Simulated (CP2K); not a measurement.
# C3H7I (1-iodopropane): PBE/DZVP-MOLOPT-SR-GTH (core potential)

What is the vertical ionisation energy of C3H7I (1-iodopropane) at PBE/DZVP-MOLOPT-SR-GTH (core potential)? 

The results are computed with CP2K 2026.2.

## 1. The system as given

The species is C3H7I (11 atoms), meant as a singlet with charge 0. SMILES: `CCCI`. The coordinates come from a PBE0-D4/def2-TZVP relaxation. This is one conformer, not always the lowest.

Bond lengths: C1–C2 1.517 Å, C2–C3 1.510 Å, C3–I4 2.153 Å, C1–H5 1.092 Å, C1–H6 1.092 Å, C1–H7 1.094 Å, C2–H8 1.094 Å, C2–H9 1.098 Å, C3–H10 1.089 Å, C3–H11 1.087 Å. Some angles: C1–C2–C3 114.5°, C2–C3–I4 113.1°, C1–C2–H8 110.4°, C1–C2–H9 109.5°, C3–C2–H8 109.5°, C3–C2–H9 106.4°, C2–C1–H5 110.9°, C2–C1–H6 111.1°, C2–C1–H7 111.1°, C2–C3–H10 112.4°.

## 2. The energy at PBE/DZVP-MOLOPT-SR-GTH (core potential)

molecule.xyz reads:

```xyz
11

C     -0.125200     1.299500    -0.133500
C      0.263600    -0.096100    -0.582400
C      0.133400    -1.155500     0.486200
I     -1.903200    -1.498100     1.094200
H      0.037200     2.024800    -0.933000
H     -1.178800     1.342200     0.150800
H      0.467000     1.614400     0.730200
H     -0.318100    -0.389200    -1.461100
H      1.316300    -0.099900    -0.895100
H      0.654300    -0.885400     1.403800
H      0.478900    -2.129600     0.148100
```

qs.inp reads:

```
&force_eval
   method QS
   &dft
      basis_set_file_name BASIS_MOLOPT
      potential_file_name GTH_POTENTIALS
      ! Quickstep
      &qs
         method GPW
         eps_default 1.0E-10
      &end
      &mgrid
         cutoff 400
         rel_cutoff 50
         ngrids 4
      &end
      ! no periodic images
      &poisson
         periodic NONE
         poisson_solver MULTIPOLE
      &end
      ! SCF settings
      &scf
         scf_guess ATOMIC
         eps_scf 1.0E-06
         max_scf 100
         added_mos 5
         &diagonalization
            algorithm STANDARD
         &end
         &mixing
            method DIRECT_P_MIXING
            alpha 0.4
         &end
      &end
      &xc
         &xc_functional PBE
         &end
      &end
      &print
         &moments
            periodic F
            reference COM
            max_moment 1
         &end
         &mo ON
            energies T
            occupation_numbers T
            ndigits 6
            &each
               qs_scf 0
            &end
            add_last NUMERIC
         &end
         &hirshfeld OFF
         &end
      &end
   &end
   ! structure
   &subsys
      ! box in angstrom
      &cell
         abc 10.2 11.2 9.9
         periodic NONE
      &end
      &topology
         coord_file_name molecule.xyz
         coord_file_format XYZ
         &center_coordinates
         &end
      &end
      &kind C
         basis_set DZVP-MOLOPT-SR-GTH-q4
         potential GTH-PBE-q4
      &end
      &kind I
         basis_set DZVP-MOLOPT-SR-GTH-q7
         potential GTH-PBE-q7
      &end
      &kind H
         basis_set DZVP-MOLOPT-SR-GTH-q1
         potential GTH-PBE-q1
      &end
   &end
&end
&global
   project qs
   run_type ENERGY
   print_level MEDIUM
&end
```

Run with:

```sh
OMP_NUM_THREADS=1 cp2k.psmp -i qs.inp -o qs.out
```

The log of the run:

```text
CP2K| version string:                                       CP2K version 2026.2
[...]
 GLOBAL| Method name                                                        CP2K
[...]
 GLOBAL| Run type                                                         ENERGY
[...]
 DFT| Spin restricted Kohn-Sham (RKS) calculation                            RKS
 DFT| Multiplicity                                                             1
[...]
 DFT| Charge                                                                   0
[...]
 FUNCTIONAL| PBE:
 QS| Method:                                                                 GPW
[...]
 QS| Density cutoff [a.u.]:                                                200.0
[...]
 QS| Relative density cutoff [a.u.]:                                        25.0
[...]
                             - Atoms:                                         11
[...]
                             - Spherical basis functions:                     87
[...]
 Number of electrons:                                                         26
[...]
     1 P_Mix/Diag. 0.40E+00    1.1     0.91815030       -31.6330012406 -3.16E+01
[...]
    13 DIIS/Diag.  0.41E-06    1.2     0.00000039       -32.6873762500  2.84E-14
  *** SCF run converged in    13 steps ***
[...]
  Overlap energy of the core charge distribution:               0.00000209785641
  Self energy of the core charge distribution:                -74.56163577259571
  Core Hamiltonian energy:                                     21.06727094218780
  Hartree energy:                                              30.83604511637837
  Exchange-correlation energy:                                -10.02905863383371
  Total energy:                                               -32.68737625000684
[...]
                     Mulliken Population Analysis
 #  Atom  Element  Kind  Atomic population                           Net charge
       1     C        1          4.263176                             -0.263176
       2     C        1          4.137944                             -0.137944
       3     C        1          4.216472                             -0.216472
       4     I        2          7.030099                             -0.030099
       5     H        3          0.912349                              0.087651
       6     H        3          0.914476                              0.085524
       7     H        3          0.915208                              0.084792
       8     H        3          0.905506                              0.094494
       9     H        3          0.901697                              0.098303
      10     H        3          0.902673                              0.097327
      11     H        3          0.900400                              0.099600
 # Total charge                             26.000000                  0.000000
[...]
  Dipole moment [Debye]
    X=  0.1743950E+01 Y=  0.6152925E+00 Z= -0.8033726E+00  Total=      2.0162726
 ENERGY| Total FORCE_EVAL ( QS ) energy [hartree]            -32.687376250006835
[...]
```

Wall time 17 s (1 thread of Arm Neoverse V2, shared host); peak memory 0.83 GiB.

## 3. The doublet cation

mol.inp reads:

```
&GLOBAL
    PROJECT mol
    RUN_TYPE ENERGY
    PRINT_LEVEL MEDIUM
&END GLOBAL

&FORCE_EVAL
    METHOD Quickstep
    &DFT
        BASIS_SET_FILE_NAME BASIS_MOLOPT
        POTENTIAL_FILE_NAME GTH_POTENTIALS
        CHARGE 1
        MULTIPLICITY 2
        LSD T
        &QS
            METHOD GPW
            EPS_DEFAULT 1.0E-10
        &END QS
        &MGRID
            CUTOFF 400
            REL_CUTOFF 50
            NGRIDS 4
        &END MGRID
        &POISSON
            PERIODIC NONE
            POISSON_SOLVER MULTIPOLE
        &END POISSON
        &SCF
            SCF_GUESS ATOMIC
            EPS_SCF 1.0E-06
            MAX_SCF 40
            &OT ON
                MINIMIZER DIIS
                PRECONDITIONER FULL_ALL
            &END OT
            &OUTER_SCF
                EPS_SCF 1.0E-06
                MAX_SCF 10
            &END OUTER_SCF
        &END SCF
        &XC
            &XC_FUNCTIONAL PBE
            &END XC_FUNCTIONAL
        &END XC
        &PRINT
            &MOMENTS
                PERIODIC F
                REFERENCE COM
                MAX_MOMENT 1
            &END MOMENTS
            &MO_CUBES
                NLUMO 1
                NHOMO -1
                WRITE_CUBE F
            &END MO_CUBES
            &HIRSHFELD OFF
            &END HIRSHFELD
        &END PRINT
    &END DFT
    &SUBSYS
        &CELL
            ABC [angstrom] 10.2 11.2 9.9
            PERIODIC NONE
        &END CELL
        &COORD
            UNIT bohr
            C     -0.2365937     2.4556991    -0.2522784
            C      0.4981318    -0.1816027    -1.1005765
            C      0.2520895    -2.1835785     0.9187848
            I     -3.5965268    -2.8309987     2.0677383
            H      0.0702978     3.8263175    -1.7631145
            H     -2.2276092     2.5363904     0.2849707
            H      0.8825021     3.0507739     1.3798780
            H     -0.6011219    -0.7354814    -2.7610788
            H      2.4874465    -0.1887836    -1.6914939
            H      1.2364478    -1.6731635     2.6527975
            H      0.9049898    -4.0243608     0.2798684
        &END COORD
        &TOPOLOGY
            &CENTER_COORDINATES
            &END CENTER_COORDINATES
        &END TOPOLOGY
        &KIND C
            BASIS_SET DZVP-MOLOPT-SR-GTH-q4
            POTENTIAL GTH-PBE-q4
        &END KIND
        &KIND I
            BASIS_SET DZVP-MOLOPT-SR-GTH-q7
            POTENTIAL GTH-PBE-q7
        &END KIND
        &KIND H
            BASIS_SET DZVP-MOLOPT-SR-GTH-q1
            POTENTIAL GTH-PBE-q1
        &END KIND
    &END SUBSYS
&END FORCE_EVAL
```

Run with:

```sh
OMP_NUM_THREADS=1 cp2k.psmp mol.inp > mol.out
```

The log of the run, shortened:

```text
CP2K| version string:                                       CP2K version 2026.2
[...]
 GLOBAL| Method name                                                        CP2K
[...]
 GLOBAL| Run type                                                         ENERGY
[...]
 DFT| Spin unrestricted (spin-polarized) Kohn-Sham calculation               UKS
 DFT| Multiplicity                                                             2
[...]
 DFT| Charge                                                                   1
[...]
 FUNCTIONAL| PBE:
 QS| Method:                                                                 GPW
[...]
 QS| Density cutoff [a.u.]:                                                200.0
[...]
 QS| Relative density cutoff [a.u.]:                                        25.0
[...]
                             - Atoms:                                         11
[...]
                             - Spherical basis functions:                     87
[...]
 Number of electrons:                                                         13
[...]
     1 OT DIIS     0.15E+00    1.9     0.09532635       -30.0601112439 -3.01E+01
[...]
    16 OT DIIS     0.15E+00    2.2     0.00000098       -32.3491741487 -2.49E-09
  *** SCF run converged in    16 steps ***
[...]
  Overlap energy of the core charge distribution:               0.00000209785628
  Self energy of the core charge distribution:                -74.56163577259571
  Core Hamiltonian energy:                                     20.74887327004333
  Hartree energy:                                              31.19307734413234
  Exchange-correlation energy:                                 -9.72949108810974
  Total energy:                                               -32.34917414867350
[...]
                     Mulliken Population Analysis
 #  Atom  Element  Kind  Atomic population (alpha,beta) Net charge  Spin moment
       1     C        1         2.125314     2.088451    -0.213765     0.036863
       2     C        1         2.051007     2.042015    -0.093022     0.008992
       3     C        1         2.073763     2.074558    -0.148321    -0.000795
       4     I        2         3.611053     2.724283     0.664664     0.886769
[...]
  Dipole moment [Debye]
    X=  0.2455796E+01 Y=  0.6909476E+00 Z= -0.9970919E+00  Total=      2.7390755
[...]
 HOMO - LUMO gap [eV] :    0.159338
 ENERGY| Total FORCE_EVAL ( QS ) energy [hartree]            -32.349174148673498
[...]
```

Run time: 2 min. Hardware: 1 thread of Arm Neoverse V2, shared host; peak memory 1.1 GiB.

## 4. Results

Level: PBE/DZVP-MOLOPT-SR-GTH (core potential).

```
                                          quantity         value
                       singlet C3H7I: total energy  -32.68738 Eh
                      singlet C3H7I: dipole moment        2.02 D
                        singlet C3H7I: HOMO energy      -5.89 eV
                        singlet C3H7I: LUMO energy      -1.39 eV
                      singlet C3H7I: HOMO–LUMO gap       4.51 eV
                      doublet cation: total energy  -32.34917 Eh
doublet cation: HOMO energy (highest over α and β)     -12.52 eV
 doublet cation: LUMO energy (lowest over α and β)     -12.36 eV
                              doublet cation: ⟨S²⟩         0.752
vertical ionisation energy (to the doublet cation)      9.203 eV
```

Removing an electron at fixed nuclei costs 9.20 eV (888 kJ/mol). −ε(HOMO) before ionisation, 5.89 eV, is 3.31 eV below this ionisation energy.
